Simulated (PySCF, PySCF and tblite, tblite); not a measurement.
# C5H3F3O2: a path driven as a shift of bonds, and NMR exchange

How fast is a shift of bonds in C5H3F3O2 (`O=C(O)/C=C\C(F)=C(F)F`), and when do the exchanging lines merge?

Computed with tblite 0.8.0 (tight binding) and PySCF 2.14.0 (DFT, with response routines of our own); each step states its level. Atoms count from 0 throughout.

### 1 The molecule as given

13 atoms, charge 0, multiplicity 1; geometry from: force field or distance geometry start.

Bonds of the start (Å): C1–C3 1.47, C1–O2 1.34, C3–C4 1.35, C3–H11 1.08, C4–C5 1.44, C4–H12 1.08, C5–C7 1.35, C5–F6 1.35, C7–F8 1.35, C7–F9 1.35, O0–C1 1.21, O2–H10 0.99.

### 2 GFN2-xTB relaxation, start minimum

What the job is given:

```
{"job": {"xc": "GFN2-xTB", "basis": "xTB", "kind": "relax"}, "charge": 0, "multiplicity": 1}
O     -3.074700     0.286300    -0.126500
C     -1.902200     0.532800    -0.265000
O     -1.330100     1.655400     0.201800
C     -0.957800    -0.292000    -1.027100
C      0.299900    -0.621400    -0.669800
C      0.994500    -0.302400     0.546900
F      0.266000     0.124700     1.598900
C      2.320800    -0.468300     0.730300
F      2.879800    -0.190200     1.921800
F      3.087700    -0.933500    -0.274900
H     -2.070700     2.113200     0.665900
H     -1.381300    -0.687700    -1.940300
H      0.863500    -1.216400    -1.379700
```

Launch:

```bash
$ OMP_NUM_THREADS=1 python ens_run.py task.json out
```

This one command runs the whole study; its stages follow in the order run.

Standard output:

```text
step      E/eV     max force
  0    -938.88579    1.354
  1    -938.95829    0.919
  2    -939.00932    0.693
  3    -939.03792    0.439
  4    -939.04709    0.353
  5    -939.05181    0.218
  6    -939.05469    0.161
  7    -939.05651    0.116
  8    -939.05787    0.095
  9    -939.05865    0.106
 10    -939.05906    0.063
 11    -939.05930    0.043
 12    -939.05956    0.045
 13    -939.05979    0.044
 14    -939.05999    0.041
 15    -939.06017    0.046
 16    -939.06038    0.047
 17    -939.06061    0.042
 18    -939.06085    0.040
 19    -939.06113    0.045
 20    -939.06142    0.049
 21    -939.06164    0.042
 22    -939.06175    0.022
 23    -939.06182    0.020
 24    -939.06188    0.024
 25    -939.06198    0.031
 26    -939.06209    0.029
 27    -939.06221    0.029
 28    -939.06236    0.037
 29    -939.06260    0.053
 30    -939.06295    0.070
 31    -939.06335    0.059
 32    -939.06369    0.055
 33    -939.06398    0.048
 34    -939.06429    0.057
 35    -939.06462    0.062
 36    -939.06484    0.044
 37    -939.06491    0.066
 38    -939.06500    0.025
 39    -939.06506    0.021
 40    -939.06520    0.024
 41    -939.06525    0.021
 42    -939.06531    0.019
 43    -939.06535    0.019
 44    -939.06541    0.020
 45    -939.06548    0.024
 46    -939.06555    0.024
 47    -939.06561    0.019
 48    -939.06568    0.024
 49    -939.06574    0.029
 50    -939.06582    0.043
 51    -939.06592    0.044
 52    -939.06602    0.029
 53    -939.06607    0.020
 54    -939.06609    0.013
 55    -939.06611    0.016
 56    -939.06613    0.015
 57    -939.06617    0.011
 58    -939.06619    0.010
 59    -939.06621    0.011
 60    -939.06622    0.013
 61    -939.06624    0.013
 62    -939.06627    0.014
 63    -939.06631    0.017
 64    -939.06635    0.021
 65    -939.06640    0.021
 66    -939.06644    0.024
 67    -939.06649    0.022
 68    -939.06654    0.017
 69    -939.06657    0.016
 70    -939.06661    0.016
 71    -939.06665    0.017
 72    -939.06669    0.017
 73    -939.06674    0.018
 74    -939.06677    0.027
 75    -939.06681    0.020
 76    -939.06685    0.011
 77    -939.06691    0.013
 78    -939.06694    0.016
 79    -939.06697    0.014
 80    -939.06699    0.010
 81    -939.06702    0.010
 82    -939.06704    0.010
 83    -939.06704    0.009
 84    -939.06705    0.010
 85    -939.06707    0.011
 86    -939.06708    0.008
 87    -939.06709    0.006
 88    -939.06710    0.005
 89    -939.06710    0.005
 90    -939.06710    0.004
 91    -939.06711    0.004
 92    -939.06711    0.005
 93    -939.06711    0.004
 94    -939.06711    0.004
 95    -939.06712    0.004
 96    -939.06712    0.004
 97    -939.06712    0.004
 98    -939.06712    0.004
 99    -939.06712    0.004
100    -939.06712    0.004
101    -939.06713    0.002
```

Hardware: 1 thread of Arm Neoverse N1, shared host.

The energy fell by 0.181 eV, and the atoms moved 0.16 Å (root mean square).

### 3 Relaxed scan, to the middle

What the job is given:

```
{"job": {"xc": "GFN2-xTB", "basis": "xTB", "coordinate": [["d", [10, 2], 1], ["d", [10, 0], -1]], "kind": "drive"}, "charge": 0, "multiplicity": 1}
O     -2.939868     0.062793     0.182806
C     -1.889097     0.494320    -0.203860
O     -1.457703     1.731514     0.044281
C     -0.939292    -0.268300    -1.063765
C      0.314454    -0.585992    -0.738231
C      0.960863    -0.283213     0.520072
F      0.229085     0.239859     1.518488
C      2.254662    -0.524381     0.764942
F      2.885853    -0.281617     1.898036
F      3.078079    -1.043340    -0.134489
H     -2.077816     2.201177     0.624731
H     -1.357698    -0.603233    -2.001108
H      0.934091    -1.139100    -1.429630
```

Standard output:

```text
point  coordinate     E/eV
  0     -1.242     -939.04310
  1     -1.106     -938.97109
  2     -0.971     -938.85225
  3     -0.835     -938.68484
  4     -0.697     -938.47068
  5     -0.550     -938.21214
  6     -0.390     -937.92726
  7     -0.206     -937.66901
  8     -0.001     -937.55765
```

Hardware: 1 thread of Arm Neoverse N1, shared host.

The highest point is number 8, 34.3 kcal/mol above the first.

### 4 Relaxed scan, from the middle, back

What the job is given:

```
{"job": {"xc": "GFN2-xTB", "basis": "xTB", "coordinate": [["d", [10, 2], 1], ["d", [10, 0], -1]], "kind": "drive"}, "charge": 0, "multiplicity": 1}
O     -2.886247     0.439468     0.168673
C     -1.718553     0.693543    -0.243256
O     -1.384604     1.872678     0.066891
C     -0.899734    -0.230535    -1.037433
C      0.330834    -0.635378    -0.713462
C      1.007998    -0.307235     0.522003
F      0.287165     0.227886     1.519797
C      2.306073    -0.545538     0.748298
F      2.954382    -0.287770     1.866176
F      3.112827    -1.078782    -0.156671
H     -2.616060     1.691649     0.559000
H     -1.372297    -0.582563    -1.943049
H      0.885620    -1.280320    -1.378600
```

Standard output:

```text
point  coordinate     E/eV
  0     -0.210     -937.67551
  1     -0.397     -937.94180
  2     -0.559     -938.23031
  3     -0.708     -938.49064
  4     -0.849     -938.70397
  5     -0.988     -938.86952
  6     -1.126     -938.98458
  7     -1.264     -939.04893
```

### 5 Relaxed scan, from the middle, on

job is that of step 4.

Standard output:

```text
point  coordinate     E/eV
  0      0.207     -937.66761
  1      0.395     -937.93155
  2      0.558     -938.22027
  3      0.707     -938.47887
  4      0.848     -938.69182
  5      0.987     -938.85530
  6      1.125     -938.96836
  7      1.264     -939.03165
```

### 6 Nudged elastic band, leg 1

What the job is given:

```
{"job": {"xc": "GFN2-xTB", "basis": "xTB", "kind": "neb"}, "charge": 0, "multiplicity": 1}
O     -2.950976     0.082136     0.157013
C     -1.888065     0.498153    -0.213554
O     -1.439858     1.726931     0.046921
C     -0.940340    -0.275542    -1.065234
C      0.311905    -0.596077    -0.736309
C      0.959451    -0.289947     0.520641
F      0.227369     0.227547     1.521720
C      2.255131    -0.524748     0.761994
F      2.887836    -0.279053     1.893619
F      3.079165    -1.038262    -0.140064
H     -2.059629     2.203336     0.622134
H     -1.358633    -0.616078    -2.000631
H      0.929689    -1.155619    -1.424265
```

Standard output:

```text
image   E - E0 / eV
  0       0.0000
  1       0.0716
  2       0.6834
  3       1.5095
  4       0.4488
  5       0.0475
  6       0.0189
```

The highest point is number 3, 34.8 kcal/mol above the first.

### 7 Saddle search, leg 1

What the job is given:

```
{"job": {"xc": "GFN2-xTB", "basis": "xTB", "kind": "saddle"}, "charge": 0, "multiplicity": 1}
O     -2.886802     0.453522     0.175506
C     -1.718019     0.691531    -0.244703
O     -1.367455     1.867554     0.056391
C     -0.906275    -0.240556    -1.035356
C      0.329439    -0.629675    -0.712113
C      1.001814    -0.301664     0.525900
F      0.284962     0.237451     1.524168
C      2.298467    -0.546753     0.753123
F      2.948576    -0.289228     1.869735
F      3.100896    -1.085282    -0.152506
H     -2.602586     1.701229     0.559766
H     -1.378196    -0.596597    -1.939434
H      0.895178    -1.261532    -1.380476
```

Standard output:

```text
step      E/eV     max force
  0    -937.55757   0.0521
  1    -937.55939   0.2656
  2    -937.55918   0.0942
  3    -937.55824   0.0281
  4    -937.55887   0.0268
  5    -937.55953   0.0594
  6    -937.55916   0.0180
  7    -937.55954   0.0228
  8    -937.55987   0.0282
  9    -937.56017   0.0311
 10    -937.56043   0.0323
 11    -937.56065   0.0249
 12    -937.56090   0.0414
 13    -937.56108   0.0549
 14    -937.56121   0.0444
 15    -937.56127   0.0282
 16    -937.56130   0.0081
 17    -937.56130   0.0022
lowest wavenumbers (cm-1): -1783.6 28.4 41.6 112.3 137.8 164.0
```

Point group C1; 1 imaginary mode, 1784i cm⁻¹, carried by H10. Steps downhill from it reached both ends.

### 8 DFT refinement, start: B3LYP-D3(BJ)/def2-SVP

What the job is given:

```
{"job": {"xc": "B3LYP", "basis": "def2-SVP", "kind": "refine"}, "charge": 0, "multiplicity": 1}
O     -2.939868     0.062793     0.182806
C     -1.889097     0.494320    -0.203860
O     -1.457703     1.731514     0.044281
C     -0.939292    -0.268300    -1.063765
C      0.314454    -0.585992    -0.738231
C      0.960863    -0.283213     0.520072
F      0.229085     0.239859     1.518488
C      2.254662    -0.524381     0.764942
F      2.885853    -0.281617     1.898036
F      3.078079    -1.043340    -0.134489
H     -2.077816     2.201177     0.624731
H     -1.357698    -0.603233    -2.001108
H      0.934091    -1.139100    -1.429630
```

Standard output:

```text
step      E/eV     max force
  0    -17464.10610   1.0636
  1    -17464.14388   0.5418
  2    -17464.15680   0.5179
  3    -17464.14755   0.6882
  4    -17464.16067   0.4942
  5    -17464.16256   0.1138
  6    -17464.16427   0.3764
  7    -17464.16601   0.2866
  8    -17464.16854   0.2153
  9    -17464.17023   0.3096
 10    -17464.17078   0.3267
 11    -17464.17127   0.4198
 12    -17464.17235   0.0706
 13    -17464.17266   0.0251
 14    -17464.17276   0.1257
 15    -17464.17285   0.0497
 16    -17464.17291   0.0200
 17    -17464.17293   0.0068
```

It took 7.6 min on 1 thread of Arm Neoverse N1, shared host; peak memory 0.63 GiB.

Relaxing gained 0.067 eV and moved the atoms by 0.23 Å on average (rms).

DFT refinement, saddle of leg 1: B3LYP-D3(BJ)/def2-SVP:

What the job is given:

```
{"job": {"xc": "B3LYP", "basis": "def2-SVP", "kind": "refine"}, "charge": 0, "multiplicity": 1}
O     -2.981888     0.530709    -0.040169
C     -1.743508     0.697475    -0.247154
O     -1.363680     1.809721     0.219599
C     -0.909450    -0.240098    -0.999951
C      0.328833    -0.625597    -0.674742
C      1.029934    -0.296253     0.545965
F      0.347709     0.240214     1.567198
C      2.332930    -0.548232     0.733642
F      3.019483    -0.294085     1.828627
F      3.104794    -1.089627    -0.196479
H     -2.667945     1.712526     0.500082
H     -1.377455    -0.623782    -1.895013
H      0.880243    -1.272970    -1.341606
```

Standard output:

```text
step      E/eV     max force
  0    -17462.66862   1.0966
  1    -17462.72309   0.4454
  2    -17462.73299   0.0927
  3    -17462.73573   0.3297
  4    -17462.73657   0.1049
  5    -17462.74010   0.0664
  6    -17462.74270   0.2924
  7    -17462.74179   0.0549
  8    -17462.74364   0.1190
  9    -17462.74263   0.0344
 10    -17462.74373   0.0323
 11    -17462.74498   0.0862
 12    -17462.74424   0.0291
 13    -17462.74496   0.0270
 14    -17462.74610   0.0483
 15    -17462.74711   0.0305
 16    -17462.74848   0.0230
 17    -17462.74933   0.2075
 18    -17462.74911   0.0458
 19    -17462.74974   0.0220
 20    -17462.75054   0.0186
 21    -17462.75132   0.0553
 22    -17462.75089   0.0343
 23    -17462.75120   0.0269
 24    -17462.75158   0.1141
```

Run time: 10 min. Hardware: 1 thread of Arm Neoverse N1, shared host; peak memory 0.63 GiB.

**What went wrong.** The run ended before it met its thresholds. Numbers from the part that failed are no properties of the molecule.

### 9 Shieldings, start: PBE/pcSseg-1

What the job is given:

```
{"job": {"kind": "nmr", "xc": "PBE", "basis": "pcSseg-1", "pop": false}, "charge": 0, "multiplicity": 1}
O     -2.939868     0.062793     0.182806
C     -1.889097     0.494320    -0.203860
O     -1.457703     1.731514     0.044281
C     -0.939292    -0.268300    -1.063765
C      0.314454    -0.585992    -0.738231
C      0.960863    -0.283213     0.520072
F      0.229085     0.239859     1.518488
C      2.254662    -0.524381     0.764942
F      2.885853    -0.281617     1.898036
F      3.078079    -1.043340    -0.134489
H     -2.077816     2.201177     0.624731
H     -1.357698    -0.603233    -2.001108
H      0.934091    -1.139100    -1.429630
```

Standard output:

```text
coarse grid: 12720 points
cycle   1  E = -641.1499842509  dE =  1.797e+00  |g| = 1.238e+00  |ddm| = 3.582e+00
cycle   2  E = -638.2871474663  dE =  2.863e+00  |g| = 3.332e+00  |ddm| = 3.237e+00
cycle   3  E = -641.1752271152  dE = -2.888e+00  |g| = 1.049e+00  |ddm| = 3.005e+00
cycle   4  E = -641.4176156922  dE = -2.424e-01  |g| = 2.138e-01  |ddm| = 9.275e-01
cycle   5  E = -641.4188140173  dE = -1.198e-03  |g| = 2.165e-01  |ddm| = 3.322e-01
cycle   6  E = -641.4275488201  dE = -8.735e-03  |g| = 4.062e-02  |ddm| = 1.552e-01
cycle   7  E = -641.4277908048  dE = -2.420e-04  |g| = 2.549e-02  |ddm| = 5.394e-02
cycle   8  E = -641.4279340614  dE = -1.433e-04  |g| = 9.705e-03  |ddm| = 2.936e-02
cycle   9  E = -641.4279589559  dE = -2.489e-05  |g| = 1.956e-03  |ddm| = 1.074e-02
cycle  10  E = -641.4279596221  dE = -6.662e-07  |g| = 8.421e-04  |ddm| = 2.134e-03
final grid: 129384 points
cycle  11  E = -641.5604929967  dE = -2.532e-05  |g| = 2.084e-02  |ddm| = 4.314e-02
cycle  12  E = -641.5600964514  dE =  3.965e-04  |g| = 5.036e-02  |ddm| = 4.671e-02
cycle  13  E = -641.5605584706  dE = -4.620e-04  |g| = 9.117e-03  |ddm| = 3.686e-02
cycle  14  E = -641.5605745507  dE = -1.608e-05  |g| = 1.117e-03  |ddm| = 6.028e-03
cycle  15  E = -641.5605747473  dE = -1.966e-07  |g| = 3.516e-04  |ddm| = 1.055e-03
cycle  16  E = -641.5605747664  dE = -1.913e-08  |g| = 1.793e-04  |ddm| = 3.539e-04
cycle  17  E = -641.5605747741  dE = -7.668e-09  |g| = 3.624e-05  |ddm| = 1.699e-04
cycle  18  E = -641.5605747743  dE = -2.233e-10  |g| = 2.014e-05  |ddm| = 4.399e-05
converged SCF energy = -641.5605747743

GIAO shielding tensors (ppm)
atom      isotropic    diamagn.    paramagn.     s11        s22        s33       span
  0 O     -112.213     400.541    -512.754   -348.781   -239.868    252.011    600.792
  1 C       14.472     247.977    -233.505    -85.217     56.115     72.519    157.736
  2 O      103.332     391.784    -288.452    -43.223    136.001    217.218    260.441
  3 C       58.793     252.605    -193.813    -30.855     59.908    147.325    178.180
  4 C       57.481     255.453    -197.971    -46.380     65.918    152.906    199.287
  5 C       44.521     248.977    -204.457     16.561     37.655     79.346     62.786
  6 F      340.095     476.110    -136.015    262.394    336.243    421.649    159.255
  7 C       13.455     250.979    -237.524    -34.052     27.766     46.652     80.704
  8 F      248.402     469.332    -220.930    219.302    247.148    278.757     59.455
  9 F      262.338     474.300    -211.962    244.954    259.920    282.141     37.187
 10 H       25.424      30.370      -4.946     19.354     24.262     32.657     13.303
 11 H       25.587      29.124      -3.537     24.180     25.096     27.484      3.304
 12 H       25.256      31.314      -6.058     22.742     24.315     28.711      5.969
```

Wall time 52 s (1 thread of Arm Neoverse N1, shared host); peak memory 0.71 GiB.

Key values: HOMO -5.95 eV, LUMO -2.49 eV; dipole 1.85 D.

### 10 Shieldings, saddle of leg 1: PBE/pcSseg-1

What the job is given:

```
{"job": {"kind": "nmr", "xc": "PBE", "basis": "pcSseg-1", "pop": false}, "charge": 0, "multiplicity": 1}
O     -2.981888     0.530709    -0.040169
C     -1.743508     0.697475    -0.247154
O     -1.363680     1.809721     0.219599
C     -0.909450    -0.240098    -0.999951
C      0.328833    -0.625597    -0.674742
C      1.029934    -0.296253     0.545965
F      0.347709     0.240214     1.567198
C      2.332930    -0.548232     0.733642
F      3.019483    -0.294085     1.828627
F      3.104794    -1.089627    -0.196479
H     -2.667945     1.712526     0.500082
H     -1.377455    -0.623782    -1.895013
H      0.880243    -1.272970    -1.341606
```

Standard output:

```text
coarse grid: 12720 points
cycle   1  E = -641.1039916725  dE =  1.839e+00  |g| = 1.230e+00  |ddm| = 3.603e+00
cycle   2  E = -638.4408711292  dE =  2.663e+00  |g| = 3.259e+00  |ddm| = 3.192e+00
cycle   3  E = -641.1814150852  dE = -2.741e+00  |g| = 7.873e-01  |ddm| = 2.986e+00
cycle   4  E = -641.3698600110  dE = -1.884e-01  |g| = 2.264e-01  |ddm| = 1.077e+00
cycle   5  E = -641.3534405965  dE =  1.642e-02  |g| = 3.296e-01  |ddm| = 4.430e-01
cycle   6  E = -641.3805239792  dE = -2.708e-02  |g| = 8.654e-02  |ddm| = 3.342e-01
cycle   7  E = -641.3818670564  dE = -1.343e-03  |g| = 4.547e-02  |ddm| = 8.374e-02
cycle   8  E = -641.3822335387  dE = -3.665e-04  |g| = 1.566e-02  |ddm| = 3.665e-02
cycle   9  E = -641.3822779905  dE = -4.445e-05  |g| = 5.927e-03  |ddm| = 1.513e-02
cycle  10  E = -641.3822863775  dE = -8.387e-06  |g| = 1.364e-03  |ddm| = 5.950e-03
final grid: 129384 points
cycle  11  E = -641.5168653948  dE = -2.160e-05  |g| = 2.096e-02  |ddm| = 4.341e-02
cycle  12  E = -641.5165265430  dE =  3.389e-04  |g| = 4.693e-02  |ddm| = 4.544e-02
cycle  13  E = -641.5169456283  dE = -4.191e-04  |g| = 3.672e-03  |ddm| = 3.386e-02
cycle  14  E = -641.5169486989  dE = -3.071e-06  |g| = 1.537e-03  |ddm| = 4.653e-03
cycle  15  E = -641.5169492657  dE = -5.668e-07  |g| = 4.521e-04  |ddm| = 1.729e-03
cycle  16  E = -641.5169493083  dE = -4.251e-08  |g| = 1.971e-04  |ddm| = 4.909e-04
cycle  17  E = -641.5169493175  dE = -9.226e-09  |g| = 5.451e-05  |ddm| = 1.843e-04
cycle  18  E = -641.5169493178  dE = -3.483e-10  |g| = 3.326e-05  |ddm| = 5.324e-05
cycle  19  E = -641.5169493180  dE = -2.076e-10  |g| = 1.126e-05  |ddm| = 3.000e-05
converged SCF energy = -641.5169493180

GIAO shielding tensors (ppm)
atom      isotropic    diamagn.    paramagn.     s11        s22        s33       span
  0 O      -85.481     401.424    -486.905   -212.013    -68.635     24.203    236.216
  1 C       -1.303     246.574    -247.877    -63.799    -35.841     95.731    159.530
  2 O      -94.457     396.154    -490.611   -214.945    -88.365     19.939    234.883
  3 C       66.062     250.112    -184.050    -20.310     64.632    153.864    174.174
  4 C       50.384     256.122    -205.738    -56.580     54.306    153.424    210.004
  5 C       44.886     248.255    -203.369     17.614     36.553     80.492     62.877
  6 F      333.114     475.743    -142.629    252.514    327.643    419.185    166.671
  7 C       12.847     251.304    -238.457    -35.782     27.754     46.570     82.352
  8 F      242.196     468.878    -226.682    206.053    240.939    279.596     73.543
  9 F      255.638     474.278    -218.640    237.819    247.331    281.763     43.944
 10 H       11.751      24.793     -13.042     -0.104     13.625     21.731     21.835
 11 H       25.432      28.774      -3.342     23.036     25.285     27.974      4.937
 12 H       24.958      31.240      -6.282     22.650     23.654     28.571      5.921
```

It took 54 s on 1 thread of Arm Neoverse N1, shared host; peak memory 0.71 GiB.

This run: HOMO -6.24 eV, LUMO -3.02 eV; dipole 2.59 D.

[end of part 1 of 2]
